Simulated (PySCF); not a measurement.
**C₄H₂F₂O₂: runs on many settings**

Which settings matter for C₄H₂F₂O₂ (`FC1=COC=C(F)O1`)?

Computed with PySCF 2.14.0, with density-fitted response routines of our own, on a single molecule in the gas phase. Atoms count from 0, in the outputs and in this text.

### Step 1. The starting structure

10 atoms, charge 0, multiplicity 1; geometry from: GFN2-xTB.

Bonds of the start (Å): F0–C1 1.33, C1–C2 1.32, C2–O3 1.38, O3–C4 1.38, C4–C5 1.32, C5–F6 1.33, C5–O7 1.38, O7–C1 1.38, C2–H8 1.07, C4–H9 1.07.

### Step 2. NMR shieldings: PBE0/pcSseg-1

What the job is given:

```
{"job": {"kind": "nmr", "xc": "PBE0", "basis": "pcSseg-1"}, "charge": 0, "multiplicity": 1}
F      2.300087    -1.227648    -0.234949
C      1.161596    -0.556677    -0.115337
C      1.112207     0.759414    -0.000634
O     -0.078006     1.454348     0.124692
C     -1.185114     0.624803     0.117686
C     -1.092867    -0.688798     0.000377
F     -2.151011    -1.489335    -0.007072
O      0.077106    -1.409958    -0.127562
H      1.982649     1.389608     0.004118
H     -2.117764     1.148897     0.216154
```

Level: GIAO PBE0/pcSseg-1 NMR shielding, non-relativistic, gas phase.

Started as:

```
OMP_NUM_THREADS=1 python probes_run.py task.json out
```

The driver reads the jobs from task.json and runs them one after another.

What it wrote:

```text
coarse grid: 9928 points
cycle   1  E = -502.8881116463  dE =  1.738e+00  |g| = 8.553e-01  |ddm| = 3.098e+00
cycle   2  E = -502.6909451539  dE =  1.972e-01  |g| = 1.344e+00  |ddm| = 1.309e+00
cycle   3  E = -503.0063615407  dE = -3.154e-01  |g| = 1.883e-01  |ddm| = 9.506e-01
cycle   4  E = -503.0118999200  dE = -5.538e-03  |g| = 1.049e-01  |ddm| = 2.308e-01
cycle   5  E = -503.0140800137  dE = -2.180e-03  |g| = 1.281e-02  |ddm| = 8.200e-02
cycle   6  E = -503.0141017791  dE = -2.177e-05  |g| = 7.828e-03  |ddm| = 1.225e-02
cycle   7  E = -503.0141146132  dE = -1.283e-05  |g| = 5.192e-04  |ddm| = 5.054e-03
cycle   8  E = -503.0141146492  dE = -3.598e-08  |g| = 3.194e-04  |ddm| = 5.366e-04
final grid: 101200 points
cycle   9  E = -503.0964233794  dE = -2.539e-05  |g| = 1.356e-02  |ddm| = 2.191e-02
cycle  10  E = -503.0963788419  dE =  4.454e-05  |g| = 2.116e-02  |ddm| = 1.934e-02
cycle  11  E = -503.0964543524  dE = -7.551e-05  |g| = 4.873e-04  |ddm| = 1.212e-02
cycle  12  E = -503.0964543904  dE = -3.805e-08  |g| = 2.823e-04  |ddm| = 5.449e-04
cycle  13  E = -503.0964544033  dE = -1.281e-08  |g| = 8.239e-05  |ddm| = 2.059e-04
cycle  14  E = -503.0964544042  dE = -9.421e-10  |g| = 1.463e-05  |ddm| = 5.777e-05
converged SCF energy = -503.0964544042

GIAO shielding tensors (ppm)
atom      isotropic    diamagn.    paramagn.     s11        s22        s33       span
  0 F      308.355     471.166    -162.812    292.894    301.481    330.688     37.794
  1 C       21.858     249.674    -227.816    -52.345     58.588     59.331    111.676
  2 C       72.164     252.748    -180.584     17.010     87.599    111.883     94.873
  3 O      283.008     394.534    -111.526    253.495    284.608    310.921     57.426
  4 C       72.185     252.741    -180.556     17.048     87.563    111.942     94.894
  5 C       21.864     249.685    -227.821    -52.271     58.564     59.299    111.570
  6 F      308.421     471.169    -162.748    292.941    301.590    330.732     37.791
  7 O      184.081     400.452    -216.371    166.254    173.669    212.320     46.065
  8 H       25.824      28.939      -3.115     23.907     25.925     27.640      3.734
  9 H       25.832      28.948      -3.116     23.914     25.933     27.648      3.733
```

Wall time 14 s (1 thread of Arm Neoverse V2, shared host); peak memory 0.69 GiB.

The references, computed at this level on geometries of the same kind, shield at (ppm): 1H TMS 31.72, 13C TMS 186.9, 19F CFCl3 170.9, 17O H2O 336.1. Their shielding less the atom's gives the shift. The references are single molecules in the gas phase, so shifts against H2O, NH3, PH3, H3PO4 or CFCl3 are not on the usual liquid scales and can be off by tens of ppm. Atoms listed in one row are averaged.

```csv
atoms,environment,σ (ppm),δ (ppm),δ scaled to CDCl3
"C1, C5",alkene carbon bearing oxygen bonded to F,21.9,165.1,159.2
"C2, C4",alkene carbon bearing oxygen,72.2,114.8,110.1
"H8, H9",hydrogen on an alkene carbon bearing oxygen,25.83,5.89,5.66
"F0, F6",vinylic fluorine,308.4,-137.4,–
O7,ether oxygen,184.1,152.0,–
O3,ether oxygen,283.0,53.1,–
```

The scaled column applies a straight-line fit of computed shieldings to shifts measured in CDCl3; 19F shifts take a fit of their own (root-mean-square error 0.16 ppm for H, 1.9 ppm for C).

The run also stored atomic charges by several schemes (e):

```csv
atoms,Mulliken,IAO,Hirshfeld,ESP fit
"F0, F6",-0.24,-0.23,-0.06,-0.16
"C1, C5",0.46,0.42,0.13,0.37
"C2, C4",0.07,-0.07,-0.03,-0.26
O3,-0.44,-0.31,-0.11,-0.12
O7,-0.43,-0.31,-0.12,-0.23
```

Mayer bond orders: F0–C1 1.00, C1–C2 1.81, C2–O3 0.94, O3–C4 0.94, C4–C5 1.81, C5–F6 1.00, C5–O7 0.96, O7–C1 0.96.

Ring of atoms C1, C2, O3, C4, C5, O7: NICS(0) 3.6, NICS(1) 3.4, NICS(1)zz 16.2 ppm (means of both faces).

Orbitals, density, ELF and potential are computed afterwards from the orbital file.

Frontier orbitals at PBE0/pcSseg-1, with the share of their density that lies nearest to each atom:

```csv
orbital,energy (eV),lies on
HOMO,-6.14,O3 24 %; O7 17 %; 4 C atoms about 13 % each
LUMO,-0.35,"C1, C5 about 21 % each; C2, C4 about 17 % each"
```

ELF in a plane through or near 10 of the atoms.

Values, 10 rows by 14 columns:
```
0.00 0.00 0.00 0.00 0.00 0.00 0.00 0.00 0.00 0.00 0.00 0.00 0.00 0.00
0.00 0.00 0.00 0.00 0.00 0.00 0.05 0.13 0.01 0.00 0.00 0.00 0.00 0.00
0.00 0.00 0.00 0.68 0.56 0.02 0.62 0.86 0.20 0.12 0.86 0.09 0.00 0.00
0.00 0.00 0.27 0.99 1.00 0.60 0.70 0.61 0.40 0.94 1.00 0.92 0.00 0.00
0.00 0.00 0.05 0.75 0.83 0.72 0.49 0.50 0.15 0.43 0.90 0.29 0.00 0.00
0.00 0.00 0.05 0.14 0.24 0.58 0.49 0.09 0.57 0.54 0.10 0.14 0.00 0.00
0.00 0.00 0.40 0.87 0.68 0.43 0.86 0.56 0.56 0.81 0.59 0.71 0.06 0.00
0.00 0.00 0.12 0.73 0.83 0.10 0.66 0.89 0.15 0.57 0.84 0.34 0.01 0.00
0.00 0.00 0.01 0.14 0.26 0.01 0.27 0.48 0.05 0.10 0.22 0.03 0.00 0.00
0.00 0.00 0.00 0.00 0.00 0.00 0.00 0.00 0.00 0.00 0.00 0.00 0.00 0.00
```
The map spans 9.7 Å across and 8.1 Å up, centred on the molecule. Atoms in the plane (x, y in Å): F0 (-2.2, -1.4), C1 (-1.1, -0.6), C2 (-1.2, 0.7), O3 (0.0, 1.5), C4 (1.2, 0.7), C5 (1.1, -0.6), F6 (2.2, -1.4), O7 (0.0, -1.4), H8 (-2.1, 1.3), H9 (2.1, 1.3).

log10 of the density (e/Å³) in the same plane.

Values, 10 rows by 14 columns:
```
-4.0 -4.0 -4.0 -4.0 -4.0 -4.0 -4.0 -4.0 -4.0 -4.0 -4.0 -4.0 -4.0 -4.0
-4.0 -4.0 -4.0 -3.6 -3.2 -3.0 -2.2 -2.0 -2.5 -3.2 -3.4 -3.9 -4.0 -4.0
-4.0 -4.0 -3.0 -1.9 -1.5 -1.5 -0.7 -0.2 -1.1 -1.5 -1.6 -2.5 -3.7 -4.0
-4.0 -3.8 -2.3 -0.9  0.0 -0.3  0.3  1.7 -0.2 -0.1 -0.4 -1.7 -3.2 -4.0
-4.0 -3.8 -2.3 -1.0  0.0  1.4  0.1 -0.1  0.6  0.2 -0.5 -1.8 -3.2 -4.0
-4.0 -3.6 -1.9 -1.1 -0.4  0.4  0.0 -0.6  0.3  0.0 -0.8 -1.5 -2.9 -4.0
-4.0 -2.8 -1.1  0.6  0.7  0.1  0.3  0.7  0.2  0.3  1.0 -0.4 -2.1 -4.0
-4.0 -3.2 -1.5 -0.1  0.1 -0.8 -0.2  0.3 -0.7 -0.4  0.2 -0.9 -2.4 -4.0
-4.0 -4.0 -2.6 -1.6 -1.5 -1.9 -1.5 -1.2 -1.7 -1.7 -1.5 -2.2 -3.6 -4.0
-4.0 -4.0 -4.0 -4.0 -4.0 -4.0 -3.5 -3.2 -3.7 -4.0 -4.0 -4.0 -4.0 -4.0
```
The map spans 9.7 Å across and 8.1 Å up, centred on the molecule. Atoms in the plane (x, y in Å): F0 (-2.2, -1.4), C1 (-1.1, -0.6), C2 (-1.2, 0.7), O3 (0.0, 1.5), C4 (1.2, 0.7), C5 (1.1, -0.6), F6 (2.2, -1.4), O7 (0.0, -1.4), H8 (-2.1, 1.3), H9 (2.1, 1.3).

On the surface of density 0.002 e/bohr³ the electrostatic potential runs from -0.75 V near O3 to 1.47 V near H8.

### Step 3. Ultraviolet spectrum: PBE0/def2-SVPD

Same as in step 2 but for these lines:

```diff
@@ -1,2 +1,2 @@
-{"job": {"kind": "nmr", "xc": "PBE0", "basis": "pcSseg-1"}, "charge": 0, "multiplicity": 1}
+{"job": {"kind": "uv", "xc": "PBE0", "basis": "def2-SVPD", "nstates": 6, "ntriplets": 2}, "charge": 0, "multiplicity": 1}
 F      2.300087    -1.227648    -0.234949
```

With the program's defaults for keys left out, this is: TDDFT PBE0/def2-SVPD, vertical, gas phase, core orbitals frozen in the response.

What it wrote:

```text
coarse grid: 9928 points
cycle   1  E = -502.6005907457  dE =  1.678e+00  |g| = 8.029e-01  |ddm| = 4.976e+00
cycle   2  E = -502.4134909498  dE =  1.871e-01  |g| = 1.269e+00  |ddm| = 1.981e+00
cycle   3  E = -502.7115305936  dE = -2.980e-01  |g| = 1.790e-01  |ddm| = 1.379e+00
cycle   4  E = -502.7167860171  dE = -5.255e-03  |g| = 9.743e-02  |ddm| = 3.172e-01
cycle   5  E = -502.7187360142  dE = -1.950e-03  |g| = 1.251e-02  |ddm| = 1.056e-01
cycle   6  E = -502.7187569464  dE = -2.093e-05  |g| = 7.755e-03  |ddm| = 2.119e-02
cycle   7  E = -502.7187701117  dE = -1.317e-05  |g| = 4.750e-04  |ddm| = 8.372e-03
cycle   8  E = -502.7187701304  dE = -1.877e-08  |g| = 3.685e-04  |ddm| = 7.449e-04
final grid: 101200 points
cycle   9  E = -502.8004888214  dE = -2.425e-05  |g| = 1.270e-02  |ddm| = 1.263e-01
cycle  10  E = -502.8004466082  dE =  4.221e-05  |g| = 1.995e-02  |ddm| = 2.773e-02
cycle  11  E = -502.8005178805  dE = -7.127e-05  |g| = 4.907e-04  |ddm| = 1.746e-02
cycle  12  E = -502.8005179231  dE = -4.267e-08  |g| = 2.725e-04  |ddm| = 9.763e-04
cycle  13  E = -502.8005179356  dE = -1.246e-08  |g| = 7.141e-05  |ddm| = 2.767e-04
cycle  14  E = -502.8005179364  dE = -8.046e-10  |g| = 1.693e-05  |ddm| = 8.236e-05
converged SCF energy = -502.8005179364

Static polarisability (au): isotropic 51.288, principal 35.249 57.987 60.628

Singlet excitations
state   eV       nm        f      main configurations
  1   4.4316    279.8   0.00021   H->L 0.99
  2   5.3494    231.8   0.01219   H->L+1 0.87, H->L+2 0.09
  3   5.7871    214.2   0.00789   H->L+2 0.86, H->L+1 0.10
  4   6.5442    189.5   0.00000   H->L+3 0.96
  5   6.5979    187.9   0.00000   H->L+5 0.91
  6   6.6662    186.0   0.00480   H->L+4 0.63, H-1->L 0.36

Triplet excitations (Tamm-Dancoff, eV): 3.2830 4.5268
```

It took 25 s on 1 thread of Arm Neoverse V2, shared host; peak memory 0.75 GiB.

The orbitals next to the gap, with their largest atomic shares:

```csv
orbital,eV,atoms
HOMO−3,-11.85,"O7 46 %, O3 21 %, F0 9 %"
HOMO−2,-11.04,"O3 41 %, O7 12 %, C4 11 %"
HOMO−1,-8.54,"C2 21 %, C4 21 %, C5 16 %"
HOMO,-6.23,"O3 25 %, O7 18 %, C2 12 %"
LUMO,-0.44,"C1 19 %, C5 19 %, C2 17 %"
LUMO+1,0.46,"C4 16 %, C2 16 %, C5 16 %"
LUMO+2,0.93,"O3 22 %, C5 11 %, C1 11 %"
```

With each of the 6 states as a Gaussian band of 0.4 eV half-width at 1/e, the curve within the window shown has maxima at 227 nm (ε 620), 186 nm (ε 200) L/(mol cm). Beyond the last state computed it falls off for lack of states. The curve at chosen wavelengths:

nm, ε (L/mol/cm) and a bar:
```
      178        111 #####
      184        189 #########
      190        183 #########
      195        150 #######
      201        177 #########
      207        296 ##############
      213        442 ######################
      219        558 ###########################
      224        613 ##############################
      230        608 ##############################
      236        521 #########################
      242        380 ###################
      248        238 ############
      253        145 #######
      259         73 ####
      265         36 ##
      271         19 #
      277         13 #
      282         10 
      288          8 
      294          7 
      300          5 
      306          3 
      311          2 
      317          2 
      323          1
```

Leading natural transition orbitals of singlet state 2: the hole lies on O3 24 %; O7 17 %; 4 C atoms about 13 % each; the particle on O3 17 %; H8, H9 about 13 % each; O7 12 %.

Leading natural transition orbitals of singlet state 1: the hole lies on O3, O7 about 24 % each; 4 C atoms about 11 % each; the particle on C1, C5 about 21 % each; C2, C4 about 16 % each; H8, H9 about 6 % each.

Further results of this job:

```csv
property,computed
dipole moment (D),1.51
polarisability (Å³),7.60
HOMO–LUMO gap (eV),5.79
−ε(HOMO) (eV),6.23
```

### Step 4. Nuclear shieldings: revPBE/pcSseg-1

Same as in step 3 but for these lines:

```diff
@@ -1,2 +1,2 @@
-{"job": {"kind": "uv", "xc": "PBE0", "basis": "def2-SVPD", "nstates": 6, "ntriplets": 2}, "charge": 0, "multiplicity": 1}
+{"job": {"kind": "nmr", "xc": "revPBE", "basis": "pcSseg-1", "pop": false, "scf": {"conv": 1e-06}}, "charge": 0, "multiplicity": 1}
 F      2.300087    -1.227648    -0.234949
```

Method: GIAO revPBE/pcSseg-1 NMR shielding, non-relativistic, gas phase.

What it wrote:

```text
final grid: 101200 points
cycle   1  E = -503.3357006701  dE =  1.558e+00  |g| = 9.133e-01  |ddm| = 3.137e+00
cycle   2  E = -502.7636799605  dE =  5.720e-01  |g| = 1.930e+00  |ddm| = 1.994e+00
cycle   3  E = -503.4248407218  dE = -6.612e-01  |g| = 4.752e-01  |ddm| = 1.697e+00
cycle   4  E = -503.4704600244  dE = -4.562e-02  |g| = 1.772e-01  |ddm| = 5.568e-01
cycle   5  E = -503.4766451322  dE = -6.185e-03  |g| = 5.599e-02  |ddm| = 1.628e-01
cycle   6  E = -503.4772401357  dE = -5.950e-04  |g| = 2.182e-02  |ddm| = 4.812e-02
cycle   7  E = -503.4773422042  dE = -1.021e-04  |g| = 3.995e-03  |ddm| = 1.623e-02
cycle   8  E = -503.4773453758  dE = -3.172e-06  |g| = 7.665e-04  |ddm| = 3.108e-03
cycle   9  E = -503.4773454290  dE = -5.317e-08  |g| = 5.587e-04  |ddm| = 7.714e-04
converged SCF energy = -503.4773454290

GIAO shielding tensors (ppm)
atom      isotropic    diamagn.    paramagn.     s11        s22        s33       span
  0 F      288.607     471.272    -182.665    279.089    280.887    305.846     26.756
  1 C       18.904     250.359    -231.454    -47.895     50.457     54.151    102.046
  2 C       71.702     252.849    -181.147     20.897     88.224    105.984     85.087
  3 O      266.385     394.320    -127.935    240.529    267.837    290.790     50.261
  4 C       71.726     252.842    -181.116     20.946     88.188    106.044     85.098
  5 C       18.906     250.371    -231.465    -47.832     50.429     54.121    101.954
  6 F      288.675     471.275    -182.600    279.135    280.966    305.924     26.789
  7 O      172.002     400.917    -228.915    152.471    163.707    199.827     47.356
  8 H       26.140      29.543      -3.403     24.581     25.830     28.007      3.426
  9 H       26.147      29.550      -3.403     24.588     25.839     28.014      3.425
```

Wall time 13 s (1 thread of Arm Neoverse V2, shared host); peak memory 0.62 GiB.

In short: δ C1 163.8, C2 111.0, F0 -147.4, O7 162.0, H8 5.62 ppm (means over like atoms).

### Step 5. Shielding tensors: PW91/Sadlej pVTZ

Same as in step 4 but for these lines:

```diff
@@ -1,2 +1,2 @@
-{"job": {"kind": "nmr", "xc": "revPBE", "basis": "pcSseg-1", "pop": false, "scf": {"conv": 1e-06}}, "charge": 0, "multiplicity": 1}
+{"job": {"kind": "nmr", "xc": "PW91", "basis": "Sadlej pVTZ", "pop": false}, "charge": 0, "multiplicity": 1}
 F      2.300087    -1.227648    -0.234949
```

Level: GIAO PW91/Sadlej pVTZ NMR shielding, non-relativistic, gas phase.

What it wrote:

```text
coarse grid: 9928 points
cycle   1  E = -503.4993411506  dE =  1.590e+00  |g| = 8.971e-01  |ddm| = 4.503e+01
cycle   2  E = -502.8679468421  dE =  6.314e-01  |g| = 1.988e+00  |ddm| = 9.434e+00
cycle   3  E = -503.5994906008  dE = -7.315e-01  |g| = 4.481e-01  |ddm| = 5.671e+00
cycle   4  E = -503.6401195189  dE = -4.063e-02  |g| = 1.782e-01  |ddm| = 1.119e+00
cycle   5  E = -503.6465825710  dE = -6.463e-03  |g| = 6.271e-02  |ddm| = 8.546e-01
cycle   6  E = -503.6473831544  dE = -8.006e-04  |g| = 2.199e-02  |ddm| = 2.755e-01
cycle   7  E = -503.6474885964  dE = -1.054e-04  |g| = 4.494e-03  |ddm| = 8.192e-02
cycle   8  E = -503.6474929483  dE = -4.352e-06  |g| = 1.019e-03  |ddm| = 3.731e-02
final grid: 101200 points
cycle   9  E = -503.6706269266  dE = -2.922e-05  |g| = 1.482e-02  |ddm| = 7.960e-01
cycle  10  E = -503.6704885786  dE =  1.383e-04  |g| = 3.114e-02  |ddm| = 1.989e-01
cycle  11  E = -503.6706655087  dE = -1.769e-04  |g| = 1.124e-03  |ddm| = 1.126e-01
cycle  12  E = -503.6706655938  dE = -8.516e-08  |g| = 1.022e-03  |ddm| = 9.555e-03
cycle  13  E = -503.6706658063  dE = -2.124e-07  |g| = 3.358e-04  |ddm| = 2.489e-03
cycle  14  E = -503.6706658301  dE = -2.378e-08  |g| = 1.286e-04  |ddm| = 2.246e-03
cycle  15  E = -503.6706658336  dE = -3.507e-09  |g| = 2.317e-05  |ddm| = 2.759e-04
cycle  16  E = -503.6706658337  dE = -9.845e-11  |g| = 4.445e-06  |ddm| = 1.108e-04
converged SCF energy = -503.6706658337

GIAO shielding tensors (ppm)
atom      isotropic    diamagn.    paramagn.     s11        s22        s33       span
  0 F      294.797     467.425    -172.627    274.677    288.794    320.920     46.243
  1 C       27.473     283.649    -256.176    -37.099     59.300     60.219     97.318
  2 C       77.124     294.792    -217.668     28.633     91.751    110.989     82.356
  3 O      277.229     258.879      18.349    261.729    261.950    308.007     46.279
  4 C       77.145     294.928    -217.783     28.674     91.711    111.051     82.378
  5 C       27.477     283.541    -256.065    -37.017     59.256     60.191     97.208
  6 F      294.867     467.461    -172.595    274.751    288.870    320.979     46.228
  7 O      176.880     303.125    -126.246    147.733    176.105    206.801     59.068
  8 H       26.233      41.362     -15.129     24.890     25.300     28.509      3.619
  9 H       26.241      41.426     -15.185     24.899     25.307     28.517      3.617
```

Wall time 42 s (1 thread of Arm Neoverse V2, shared host); peak memory 0.69 GiB.

Key values: δ C1 165.7, C2 116.0, F0 -146.1, O7 159.4, H8 5.79 ppm (means over like atoms).

(Continued in part 2 of 2.)
